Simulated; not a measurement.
# EuCd2P2: the cost of one run

Program: an electronic-structure code. Level of theory: DFT PBE+U (U_eff = 6 eV on Eu 4f), scalar-relativistic, plane waves, PAW. These are calculated values, not measurements.

These runs use a low cutoff (300 eV) and a coarse mesh on purpose, to show what cheap settings give: their numbers aren't properties of the material.

## Step 1: The starting structure

The structure is trigonal, space group P-3m1 (No. 164). Conventional cell: a = 4.340 Å, b = 4.340 Å, c = 7.133 Å, α = 90.00°, β = 90.00°, γ = 120.00°. Around Eu (site symmetry -3m) lie 6 P at 3.06 Å. Cd (site symmetry 3m) is surrounded by 4 P at 2.64 to 2.79 Å. P (site symmetry 3m) has 4 Cd at 2.64 to 2.79 Å and 3 Eu at 3.06 Å as nearest neighbours.

As a file:

```cif
data_structure
_symmetry_space_group_name_H-M 'P 1'
_symmetry_Int_Tables_number 1
_cell_length_a 4.3397
_cell_length_b 4.3397
_cell_length_c 7.1326
_cell_angle_alpha 90.000
_cell_angle_beta 90.000
_cell_angle_gamma 120.000
_cell_volume 116.33
loop_
_atom_site_label
_atom_site_type_symbol
_atom_site_fract_x
_atom_site_fract_y
_atom_site_fract_z
_atom_site_occupancy
Eu1 Eu 0.00000 0.00000 0.00000 1
Cd1 Cd 0.66667 0.33333 0.36159 1
Cd2 Cd 0.33333 0.66667 0.63841 1
P1 P 0.66667 0.33333 0.75297 1
P2 P 0.33333 0.66667 0.24703 1
```

The moments start at Eu 7.00 μB.

## Step 2: First run, at the start cell

File input.yaml:

```yaml
crystal:
  lattice:
    - [4.3397285508, 0.0, 0.0]
    - [-2.1698642754, 3.7583151705, 0.0]
    - [0.0, 0.0, 7.13261692]
  atoms:
    - { symbol: Eu, position: [0.0, 0.0, 0.0], spin: 7.0 }
    - { symbol: Cd, position: [0.66666667, 0.33333333, 0.36159118] }
    - { symbol: Cd, position: [0.33333333, 0.66666667, 0.63840882] }
    - { symbol: P, position: [0.66666667, 0.33333333, 0.75297234] }
    - { symbol: P, position: [0.33333333, 0.66666667, 0.24702766] }
basis:
  ecutwfc: 300
  ecutrho_ratio: 4
kpoints:
  mp_grid: { grid: [4, 4, 2] }
hamiltonian:
  xc: pbe
  hubbard: { sites: [{ species: Eu, l: f, u_eff: 6.0 }] }
scf:
  occupations: { method: gaussian, width: 0.05 }
output:
  forces: true
  stress: true
  eigenvalues: true
  populations: true
  hubbard: { sites: [{ species: Eu, l: f }] }
magnetization:
  spin_polarized: true
```

Launch:

```
dft run input.yaml --threads 4 --pin off --max-ram 10240MiB --backend cpu --events-out ev --progress --plain --runs-dir out
```

What time and memory should one allow on 4 threads of Arm Neoverse V2, shared host?

About 3.4 s, with a peak of 0.44 GiB.
